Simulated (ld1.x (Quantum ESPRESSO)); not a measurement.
# V: variants of one ultrasoft potential

One potential is built and tested. Then one design choice at a time is changed, to learn what it costs or gains.

The numbers are computed with ld1.x (Quantum ESPRESSO) 7.5 (BLYP, scalar-relativistic, spin-unpolarised reference atom).

1 further run of the same task is left out (it didn't finish).

### 1 Settings

The settings as typed:

```json
{
  "element": "vanadium (V, Z = 23)",
  "type": "ultrasoft",
  "frozen core": "[Ne] 3s2",
  "valence charge": "11",
  "reference configuration": "3p6 3d3 4s2 4p0",
  "partial waves": "4s (bound): rcut 2.05, rcutus 2.60 bohr; 4s channel at 0.25 Ry: rcut 2.05, rcutus 2.60 bohr; 3p (bound): rcut 1.65, rcutus 2.05 bohr; 4p (bound, empty): rcut 1.65, rcutus 2.05 bohr; 3d (bound): rcut 2.10, rcutus 2.25 bohr; 3d channel at 2.95 Ry: rcut 2.10, rcutus 2.25 bohr; 4f channel at -0.1 Ry: rcut 1.85, rcutus 2.00 bohr",
  "local potential": "all-electron potential smoothed inside 1.95 bohr (lloc = -1)",
  "core correction": "not asked for",
  "augmentation charge": "PSQ, inside the norm-conserving radii"
}
```

### 2 Generation of the first potential

Input file V.in:

```
 &input
   title='V', zed=23., rel=1, dft='BLYP', iswitch=3,
   config='[Ar] 3d3 4s2 4p0 4f-2',
   nld=4, rlderiv=2.85, eminld=-5.0, emaxld=5.0, deld=0.02
 /
 &inputp
   pseudotype=3, tm=.true., lloc=-1, rcloc=1.95,
   nlcc=.false.,
   which_augfun='PSQ', rmatch_augfun_nc=.true.,
   file_pseudopw='V.UPF', file_wfcaegen='ae.wfc', file_wfcncgen='nc.wfc', file_beta='beta', file_chi='chi', file_wfcusgen='us.wfc'
 /
7
4S  1  0   2.00   0.00  2.05  2.60  0.0
4S  1  0   0.00   0.25  2.05  2.60  0.0
3P  2  1   6.00   0.00  1.65  2.05  0.0
4P  3  1   0.00   0.00  1.65  2.05  0.0
3D  3  2   3.00   0.00  2.10  2.25  0.0
3D  3  2   0.00   2.95  2.10  2.25  0.0
4F  4  3  -2.00  -0.10  1.85  2.00  0.0
 &test
   configts(1)='3p6 3d3 4s2 4p0'
 /
```

The run is started by

```
$ ld1.x < V.in > V.out
```

Output in V.out (without the banner and most projector matrices):

```text
     Program LD1 v.7.5

     !!!!!!!!!!!!!!!!!!! WARNING !!!!!!!!!!!!!!!!!!!!!!!
     Message from routine ld1_readin:
     US requires at least two energies per channel 4F
     !!!!!!!!!!!!!!!!!!!!!!!!!!!!!!!!!!!!!!!!!!!!!!!!!!!
     --------------------------- All-electron run ----------------------------

     V
     scalar relativistic calculation

     atomic number is 23.00
     dft =BLYP   lsd =0 sic =0 latt =0  beta=0.20 tr2=1.0E-14
     Exchange-correlation= BLYP
                           (   1   3   1   3   0   0   0)
     mesh =1181 r(mesh) = 100.93793 a.u. xmin = -7.00 dx = 0.01250
     1 Ry =  13.60569312 eV, c = 137.03599908

     n l     nl                  e(Ry)          e(Ha)          e(eV)
     1 0     1S 1( 2.00)      -394.4435      -197.2217     -5366.6769
     2 0     2S 1( 2.00)       -44.2899       -22.1450      -602.5953
     2 1     2P 1( 6.00)       -36.9936       -18.4968      -503.3231
     3 0     3S 1( 2.00)        -5.1404        -2.5702       -69.9387
     3 1     3P 1( 6.00)        -3.2207        -1.6103       -43.8197
     3 2     3D 1( 3.00)        -0.3710        -0.1855        -5.0472
     4 0     4S 1( 2.00)        -0.3371        -0.1686        -4.5868
     4 1     4P 1( 0.00)        -0.0982        -0.0491        -1.3365

     final scf error:  7.2E-15 reached in  27 iterations

     Etot =   -1898.578884 Ry,    -949.289442 Ha,  -25831.481662 eV

     Ekin =    1916.281509 Ry,     958.140754 Ha,   26072.338142 eV
     Encl =   -4518.281879 Ry,   -2259.140940 Ha,  -61474.356690 eV
     Eh   =     794.219850 Ry,     397.109925 Ha,   10805.911558 eV
     Exc  =     -90.798364 Ry,     -45.399182 Ha,   -1235.374672 eV

     normalization and overlap integrals

     s(1S/1S) =  1.000000  <r> =   0.0664  <r2> =    0.0059  r(max) =   0.0435
     s(2S/2S) =  1.000000  <r> =   0.3083  <r2> =    0.1124  r(max) =   0.2565
     s(2P/2P) =  1.000000  <r> =   0.2741  <r2> =    0.0926  r(max) =   0.2074
     s(3S/3S) =  1.000000  <r> =   0.9485  <r2> =    1.0388  r(max) =   0.8204
     s(3P/3P) =  1.000000  <r> =   1.0169  <r2> =    1.2205  r(max) =   0.8411
     s(3D/3D) =  1.000000  <r> =   1.4502  <r2> =    2.8588  r(max) =   0.8843
     s(4S/4S) =  1.000000  <r> =   3.3472  <r2> =   13.0019  r(max) =   2.7237
     s(4P/4P) =  1.000000  <r> =   4.8360  <r2> =   27.9833  r(max) =   3.6767

     ------------------------ End of All-electron run ------------------------

     --------------------- Generating US pseudopotential ---------------------

      Generating local potential from pseudized AE potential:
      Matching radius rcloc =   1.9500

      Local pseudo, rcloc= 1.944 Estimated cut-off energy=     6.51 Ry
      Wfc-us  4S rcutus= 2.623  Estimated cut-off energy=     6.37 Ry
      Wfc-us  4S rcutus= 2.623  Estimated cut-off energy=     7.30 Ry
      Wfc-us  3P rcutus= 2.043  Estimated cut-off energy=    20.80 Ry
      Wfc-us  4P rcutus= 2.043  Estimated cut-off energy=    39.55 Ry
      Wfc-us  3D rcutus= 2.258  Estimated cut-off energy=    22.90 Ry
      Wfc-us  3D rcutus= 2.258  Estimated cut-off energy=    22.21 Ry
      Wfc-us  4F rcutus= 1.993  Estimated cut-off energy=    34.88 Ry

     Q pseudized with Bessel functions
     Expected ecutrho=     169.6509 due to l1=  3   l2=  3

     ------------------- End of pseudopotential generation -------------------

     [... the all-electron block is printed once more ...]


     Computing logarithmic derivative in   2.84560
     Computing logarithmic derivative in   2.84560
     Computing the partial wave expansion
     R is outside the sphere for l=    0 j= 0.00
     R is outside the sphere for l=    0 j= 0.00
     R is outside the sphere for l=    1 j= 0.00
     R is outside the sphere for l=    1 j= 0.00
     R is outside the sphere for l=    2 j= 0.00
     R is outside the sphere for l=    2 j= 0.00
     R is outside the sphere for l=    3 j= 0.00

     ---------------------- Testing the pseudopotential ----------------------

     V
     scalar relativistic calculation

     atomic number is 23.00   valence charge is 11.00
     dft =BLYP   lsd =0 sic =0 latt =0  beta=0.20 tr2=1.0E-14
     mesh =1181 r(mesh) = 100.93793 xmin = -7.00 dx = 0.01250

     n l     nl             e AE (Ry)        e PS (Ry)    De AE-PS (Ry)
     2 1     3P   1( 6.00)       -3.22069       -3.22069       -0.00000
     3 2     3D   1( 3.00)       -0.37096       -0.37096        0.00000
     1 0     4S   1( 2.00)       -0.33713       -0.33713        0.00000
     3 1     4P   1( 0.00)       -0.09823       -0.09823       -0.00000

     eps = 9.7E-16  iter =  4

     Etot =   -1898.578884 Ry,    -949.289442 Ha,  -25831.481662 eV
     Etotps =  -100.013551 Ry,     -50.006775 Ha,   -1360.753683 eV

     Ekin =      14.802189 Ry,       7.401095 Ha,     201.394045 eV
     Encl =    -197.148558 Ry,     -98.574279 Ha,   -2682.342780 eV
     Ehrt =      82.789646 Ry,      41.394823 Ha,    1126.410513 eV
     Ecxc =     -13.166076 Ry,      -6.583038 Ha,    -179.133593 eV
     Epseu=      12.709248 Ry,       6.354624 Ha,     172.918132 eV

     ---------------------- End of pseudopotential test ----------------------
```

Wall time 1.5 s (1 thread, shared host). This counts the later configuration tests of the new file too.

Partial waves on a coarse radial grid (AE all-electron, PS pseudo):

```csv
r (bohr),4p AE,4p PS
0.130,-0.0993,0.0371
0.260,-0.0638,0.1385
0.390,0.0416,0.2775
0.520,0.1291,0.4181
0.650,0.1736,0.5245
0.780,0.1780,0.5710
0.910,0.1529,0.5473
1.040,0.1097,0.4606
1.170,0.0568,0.3312
1.300,0.0000,0.1856
1.430,-0.0569,0.0485
1.560,-0.1117,-0.0644
1.690,-0.1630,-0.1482
1.820,-0.2101,-0.2078
1.950,-0.2528,-0.2528
2.080,-0.2910,-0.2910
2.210,-0.3248,-0.3248
2.340,-0.3544,-0.3544
2.470,-0.3801,-0.3801
2.600,-0.4021,-0.4021
2.730,-0.4206,-0.4206
2.860,-0.4360,-0.4360
2.990,-0.4485,-0.4485
3.120,-0.4583,-0.4583
3.250,-0.4657,-0.4657
3.380,-0.4709,-0.4709
```

### 3 Configuration tests

Input file V.test.in:

```
 &input
   title='V', zed=23., rel=1, dft='BLYP', iswitch=2,
   config='[Ar] 3d3 4s2 4p0 4f-2'
 /
 &test
   file_pseudo='V.UPF', nconf=8,
   configts(1)='3p6 3d3 4s2 4p0',
   configts(2)='3p6 3d3 4s1 4p0',
   configts(3)='3p6 3d3 4s0 4p0',
   configts(4)='3p6 3d2 4s0 4p0',
   configts(5)='3p6 3d1 4s0 4p0',
   configts(6)='3p6 3d4 4s0 4p0',
   configts(7)='3p6 3d3 4s1 4p1',
   configts(8)='3p6 3d4 4s1 4p0'
 /
```

The run is started by

```
$ ld1.x < V.test.in > V.test.out
```

V.test.out, the pseudopotential blocks, each with the warnings that came before it:

```text
     ---------------------- Testing the pseudopotential ----------------------

     V
     scalar relativistic calculation

     atomic number is 23.00   valence charge is 11.00
     dft =BLYP   lsd =0 sic =0 latt =0  beta=0.20 tr2=1.0E-14
     mesh =1181 r(mesh) = 100.93793 xmin = -7.00 dx = 0.01250

     n l     nl             e AE (Ry)        e PS (Ry)    De AE-PS (Ry)
     2 1     3P   1( 6.00)       -3.22069       -3.22069       -0.00000
     3 2     3D   1( 3.00)       -0.37096       -0.37096        0.00000
     1 0     4S   1( 2.00)       -0.33713       -0.33713        0.00000
     3 1     4P   1( 0.00)       -0.09823       -0.09823       -0.00000

     eps = 1.3E-15  iter =  4

     Etot =   -1898.578884 Ry,    -949.289442 Ha,  -25831.481662 eV
     Etotps =  -100.013551 Ry,     -50.006775 Ha,   -1360.753682 eV

     Ekin =      14.802189 Ry,       7.401095 Ha,     201.394046 eV
     Encl =    -197.148558 Ry,     -98.574279 Ha,   -2682.342779 eV
     Ehrt =      82.789646 Ry,      41.394823 Ha,    1126.410512 eV
     Ecxc =     -13.166076 Ry,      -6.583038 Ha,    -179.133593 eV
     Epseu=      12.709248 Ry,       6.354624 Ha,     172.918132 eV

     ---------------------- End of pseudopotential test ----------------------

     ---------------------- Testing the pseudopotential ----------------------

     V
     scalar relativistic calculation

     atomic number is 23.00   valence charge is 11.00
     dft =BLYP   lsd =0 sic =0 latt =0  beta=0.20 tr2=1.0E-14
     mesh =1181 r(mesh) = 100.93793 xmin = -7.00 dx = 0.01250

     n l     nl             e AE (Ry)        e PS (Ry)    De AE-PS (Ry)
     2 1     3P   1( 6.00)       -3.78437       -3.78160       -0.00277
     3 2     3D   1( 3.00)       -0.92429       -0.91889       -0.00540  !
     1 0     4S   1( 1.00)       -0.80451       -0.80430       -0.00021
     3 1     4P   1( 0.00)       -0.50398       -0.50590        0.00192

     eps = 1.2E-15  iter =  9

     Etot =   -1898.013703 Ry,    -949.006852 Ha,  -25823.791992 eV
     Etotps =   -99.448341 Ry,     -49.724171 Ha,   -1353.063611 eV
     dEtot_ae =       0.565180 Ry
     dEtot_ps =       0.565210 Ry,   Delta E=      -0.000029 Ry

     Ekin =      14.646816 Ry,       7.323408 Ha,     199.280082 eV
     Encl =    -191.001543 Ry,     -95.500771 Ha,   -2598.708377 eV
     Ehrt =      76.993197 Ry,      38.496598 Ha,    1047.545805 eV
     Ecxc =     -12.846329 Ry,      -6.423164 Ha,    -174.783203 eV
     Epseu=      12.759518 Ry,       6.379759 Ha,     173.602083 eV

     ---------------------- End of pseudopotential test ----------------------

     ---------------------- Testing the pseudopotential ----------------------

     V
     scalar relativistic calculation

     atomic number is 23.00   valence charge is 11.00
     dft =BLYP   lsd =0 sic =0 latt =0  beta=0.20 tr2=1.0E-14
     mesh =1181 r(mesh) = 100.93793 xmin = -7.00 dx = 0.01250

     n l     nl             e AE (Ry)        e PS (Ry)    De AE-PS (Ry)
     2 1     3P   1( 6.00)       -4.44555       -4.43689       -0.00866  !
     3 2     3D   1( 3.00)       -1.56790       -1.55399       -0.01391  !
     1 0     4S   1( 0.00)       -1.32718       -1.32472       -0.00246
     3 1     4P   1( 0.00)       -0.97075       -0.97586        0.00510  !

     eps = 3.5E-15  iter =  7

     Etot =   -1896.951701 Ry,    -948.475851 Ha,  -25809.342715 eV
     Etotps =   -98.387319 Ry,     -49.193659 Ha,   -1338.627664 eV
     dEtot_ae =       1.627183 Ry
     dEtot_ps =       1.626232 Ry,   Delta E=       0.000950 Ry

     Ekin =      14.443647 Ry,       7.221823 Ha,     196.515827 eV
     Encl =    -183.784345 Ry,     -91.892173 Ha,   -2500.513401 eV
     Ehrt =      70.809393 Ry,      35.404697 Ha,     963.410876 eV
     Ecxc =     -12.505677 Ry,      -6.252838 Ha,    -170.148401 eV
     Epseu=      12.649663 Ry,       6.324832 Ha,     172.107435 eV

     ---------------------- End of pseudopotential test ----------------------

     BEWARE! Errors in PS-KS equations
     Warning: n=1, l=0 expected 0 nodes, found 3
     Warning: n=2, l=1 expected 0 nodes, found 1
     Warning: n=3, l=1 expected 1 nodes, found 2
     ---------------------- Testing the pseudopotential ----------------------

     V
     scalar relativistic calculation

     atomic number is 23.00   valence charge is 11.00
     dft =BLYP   lsd =0 sic =0 latt =0  beta=0.20 tr2=1.0E-14
     mesh =1181 r(mesh) = 100.93793 xmin = -7.00 dx = 0.01250

     n l     nl             e AE (Ry)        e PS (Ry)    De AE-PS (Ry)
     2 1     3P   1( 6.00)       -5.67061       -5.67061        0.00000
     3 2     3D   1( 2.00)       -2.71498       -2.97477        0.25980  !
     1 0     4S   1( 0.00)       -2.06901       -2.06901        0.00000
     3 1     4P   1( 0.00)       -1.63457       -1.63457        0.00000

     eps = 2.0E-17  iter =  4

     Etot =   -1894.827920 Ry,    -947.413960 Ha,  -25780.447195 eV
     Etotps =   -39.973216 Ry,     -19.986608 Ha,    -543.863315 eV
     dEtot_ae =       3.750964 Ry
     dEtot_ps =      60.040335 Ry,   Delta E=     -56.289370 Ry

     Ekin =     -39.973216 Ry,     -19.986608 Ha,    -543.863315 eV
     Encl =       0.000000 Ry,       0.000000 Ha,       0.000000 eV
     Ehrt =       0.000000 Ry,       0.000000 Ha,       0.000000 eV
     Ecxc =       0.000000 Ry,       0.000000 Ha,       0.000000 eV

     ---------------------- End of pseudopotential test ----------------------

     BEWARE! Errors in PS-KS equations
     ---------------------- Testing the pseudopotential ----------------------

     V
     scalar relativistic calculation

     atomic number is 23.00   valence charge is 11.00
     dft =BLYP   lsd =0 sic =0 latt =0  beta=0.20 tr2=1.0E-14
     mesh =1181 r(mesh) = 100.93793 xmin = -7.00 dx = 0.01250

     n l     nl             e AE (Ry)        e PS (Ry)    De AE-PS (Ry)
     2 1     3P   1( 6.00)       -7.07328       -7.07328        0.00000
     3 2     3D   1( 1.00)       -4.05385       -4.64685        0.59300  !
     1 0     4S   1( 0.00)       -2.91389       -2.91389        0.00000
     3 1     4P   1( 0.00)       -2.40938       -2.40938        0.00000

     eps = 4.6E-23  iter =  4

     Etot =   -1891.458067 Ry,    -945.729034 Ha,  -25734.598020 eV
     Etotps =   -47.086519 Ry,     -23.543260 Ha,    -640.644732 eV
     dEtot_ae =       7.120816 Ry
     dEtot_ps =      52.927032 Ry,   Delta E=     -45.806215 Ry

     Ekin =     -47.086519 Ry,     -23.543260 Ha,    -640.644732 eV
     Encl =       0.000000 Ry,       0.000000 Ha,       0.000000 eV
     Ehrt =       0.000000 Ry,       0.000000 Ha,       0.000000 eV
     Ecxc =       0.000000 Ry,       0.000000 Ha,       0.000000 eV

     ---------------------- End of pseudopotential test ----------------------

     BEWARE! Errors in PS-KS equations
     ---------------------- Testing the pseudopotential ----------------------

     V
     scalar relativistic calculation

     atomic number is 23.00   valence charge is 11.00
     dft =BLYP   lsd =0 sic =0 latt =0  beta=0.20 tr2=1.0E-14
     mesh =1181 r(mesh) = 100.93793 xmin = -7.00 dx = 0.01250

     n l     nl             e AE (Ry)        e PS (Ry)    De AE-PS (Ry)
     2 1     3P   1( 6.00)       -3.46403       -3.46403        0.00000
     3 2     3D   1( 4.00)       -0.66404       -0.47247       -0.19157  !
     1 0     4S   1( 0.00)       -0.71037       -0.71037        0.00000
     3 1     4P   1( 0.00)       -0.43782       -0.56916        0.13135  !

     eps = 2.4E-22  iter =  4

     Etot =   -1898.044489 Ry,    -949.022245 Ha,  -25824.210856 eV
     Etotps =   -22.674095 Ry,     -11.337047 Ha,    -308.496773 eV
     dEtot_ae =       0.534394 Ry
     dEtot_ps =      77.339456 Ry,   Delta E=     -76.805062 Ry

     Ekin =     -22.674095 Ry,     -11.337047 Ha,    -308.496773 eV
     Encl =       0.000000 Ry,       0.000000 Ha,       0.000000 eV
     Ehrt =       0.000000 Ry,       0.000000 Ha,       0.000000 eV
     Ecxc =       0.000000 Ry,       0.000000 Ha,       0.000000 eV

     ---------------------- End of pseudopotential test ----------------------

     ---------------------- Testing the pseudopotential ----------------------

     V
     scalar relativistic calculation

     atomic number is 23.00   valence charge is 11.00
     dft =BLYP   lsd =0 sic =0 latt =0  beta=0.20 tr2=1.0E-14
     mesh =1181 r(mesh) = 100.93793 xmin = -7.00 dx = 0.01250

     n l     nl             e AE (Ry)        e PS (Ry)    De AE-PS (Ry)
     2 1     3P   1( 6.00)       -3.32602       -3.33466        0.00865  !
     3 2     3D   1( 3.00)       -0.47049       -0.48030        0.00981  !
     1 0     4S   1( 1.00)       -0.40087       -0.40161        0.00073
     3 1     4P   1( 1.00)       -0.14477       -0.14329       -0.00147

     eps = 6.6E-15  iter = 14

     Etot =   -1898.331291 Ry,    -949.165646 Ha,  -25828.112992 eV
     Etotps =   -99.765027 Ry,     -49.882514 Ha,   -1357.372343 eV
     dEtot_ae =       0.247593 Ry
     dEtot_ps =       0.248524 Ry,   Delta E=      -0.000931 Ry

     Ekin =      17.378712 Ry,       8.689356 Ha,     236.449420 eV
     Encl =    -195.887331 Ry,     -97.943665 Ha,   -2665.182906 eV
     Ehrt =      81.631941 Ry,      40.815971 Ha,    1110.659139 eV
     Ecxc =     -13.073203 Ry,      -6.536601 Ha,    -177.869983 eV
     Epseu=      10.184853 Ry,       5.092427 Ha,     138.571986 eV

     ---------------------- End of pseudopotential test ----------------------

     BEWARE! Errors in PS-KS equations
     ---------------------- Testing the pseudopotential ----------------------

     V
     scalar relativistic calculation

     atomic number is 23.00   valence charge is 11.00
     dft =BLYP   lsd =0 sic =0 latt =0  beta=0.20 tr2=1.0E-14
     mesh =1181 r(mesh) = 100.93793 xmin = -7.00 dx = 0.01250

     n l     nl             e AE (Ry)        e PS (Ry)    De AE-PS (Ry)
     2 1     3P   1( 6.00)       -2.96636       -2.96636        0.00000
     3 2     3D   1( 4.00)       -0.17290       -0.05187       -0.12103  !
     1 0     4S   1( 1.00)       -0.28114       -0.26293       -0.01821  !
     3 1     4P   1( 0.00)       -0.07309       -0.06256       -0.01053  !

     eps = 1.3E-22  iter =  4

     Etot =   -1898.534583 Ry,    -949.267291 Ha,  -25830.878914 eV
     Etotps =   -18.268556 Ry,      -9.134278 Ha,    -248.556363 eV
     dEtot_ae =       0.044301 Ry
     dEtot_ps =      81.744995 Ry,   Delta E=     -81.700694 Ry

     Ekin =     -18.268556 Ry,      -9.134278 Ha,    -248.556363 eV
     Encl =       0.000000 Ry,       0.000000 Ha,       0.000000 eV
     Ehrt =       0.000000 Ry,       0.000000 Ha,       0.000000 eV
     Ecxc =       0.000000 Ry,       0.000000 Ha,       0.000000 eV

     ---------------------- End of pseudopotential test ----------------------
```

4 tests gave no usable energy difference (3p6 3d2 4s0 4p0; 3p6 3d1 4s0 4p0; 3p6 3d4 4s0 4p0; 3p6 3d4 4s1 4p0).

The tests as a table, with energies relative to 3p6 3d3 4s2 4p0.

```csv
valence configuration,charge,ΔE all-electron (eV),error AE − PS (meV)
3p6 3d3 4s1 4p0,+1,7.690,-0.4
3p6 3d3 4s0 4p0,+2,22.139,+13
3p6 3d3 4s1 4p1,0,3.369,-13
```

### 4 Scattering by logarithmic derivatives

Taken from the files of the generation run. The phase is arctan(r·u′/u) with u = r·R, unwrapped, with energies in Ry. A pole is an energy at which the radial function vanishes at the test radius. The pseudo phase is shifted by a multiple of π to meet the all-electron one at the reference energy. Levels narrower than the energy grid can be missing from the poles. The last column is the largest difference on the grid between −1 and +1 Ry.

| channel | radius (bohr) | reference (Ry) | poles AE | poles PS | window around the reference with phases within 0.05 rad (Ry) | largest difference near zero (rad) |
| --- | --- | --- | --- | --- | --- | --- |
| s | 2.85 | -0.34 | 1.41 | 1.35, 1.55 | below 1.4 | 0.001 |
| p | 2.85 | -0.10 | -3.20, 2.26 | -3.20, 2.17 | below 3.5 | 0.005 |
| d | 2.85 | -0.37 | -0.21, 3.66 | -0.21, 3.65 | the whole range | 0.004 |
| f | 2.85 | -0.10 | 3.83 | 3.89 | the whole range | 0.000 |

Phases (rad) along the scan:

```csv
E (Ry),p AE,p PS,d AE,d PS
-5.00,1.403,1.403,1.415,1.415
-4.48,1.392,1.391,1.406,1.406
-3.96,1.375,1.375,1.395,1.396
-3.44,1.332,1.332,1.383,1.383
-2.92,-1.766,-1.766,1.367,1.367
-2.40,-1.806,-1.807,1.345,1.346
-1.88,-1.847,-1.847,1.315,1.315
-1.36,-1.906,-1.906,1.263,1.263
-0.84,-2.011,-2.012,1.126,1.127
-0.32,-2.263,-2.264,-1.319,-1.319
0.20,-3.134,-3.135,-1.839,-1.839
0.72,-4.193,-4.197,-2.068,-2.069
1.24,-4.511,-4.516,-2.663,-2.672
1.76,-4.640,-4.647,-3.950,-3.957
2.28,-4.715,-4.727,-4.423,-4.424
2.80,-4.773,-4.793,-4.585,-4.586
3.32,-4.830,-4.868,-4.672,-4.672
3.84,-4.899,-4.990,-4.732,-4.734
4.36,-5.010,-5.337,-4.785,-4.791
4.88,-5.269,-6.842,-4.845,-4.863
```

### 5 Plane-wave convergence, by spherical Bessel functions

This step uses the generator's waves and projectors in a separate script. Basis: spherical Bessel functions vanishing at 20 bohr, q² up to the cutoff; potential fixed at the reference.

All-electron valence levels (Ry): 4s -0.3371, 3p -3.2207, 4p -0.0982, 3d -0.3710. The lowest levels of each channel (Ry) by cutoff; the last column sums, over occupied levels, occupation times the distance from the level at 400 Ry. A positive value at high cutoff is not a bound level.

```csv
cutoff (Ry),s #1,p #1,p #2,d #1,f #1,Σ f·Δε (mRy)
8,-0.3371,-3.0985,-0.0524,-0.0382,0.0995,1731.8
12,-0.3371,-3.1974,-0.0594,-0.1400,0.0995,832.3
18,-0.3371,-3.2192,-0.0674,-0.3696,0.0995,13.2
21,-0.3371,-3.2202,-0.0730,-0.3704,0.0995,4.7
25,-0.3371,-3.2203,-0.0862,-0.3705,0.0995,3.9
35,-0.3371,-3.2206,-0.0976,-0.3709,0.0995,0.4
45,-0.3371,-3.2207,-0.0979,-0.3709,0.0995,0.3
400,-0.3371,-3.2207,-0.0982,-0.3710,0.0995,0.0
```

The sum stays within 10 mRy from 21 Ry and within 1 mRy from 35 Ry. The sum leaves out empty levels, which can need more. Ghost test: no level below the all-electron spectrum of its channel (s, p, d, f tested).

(Part 1 of 2 ends here.)
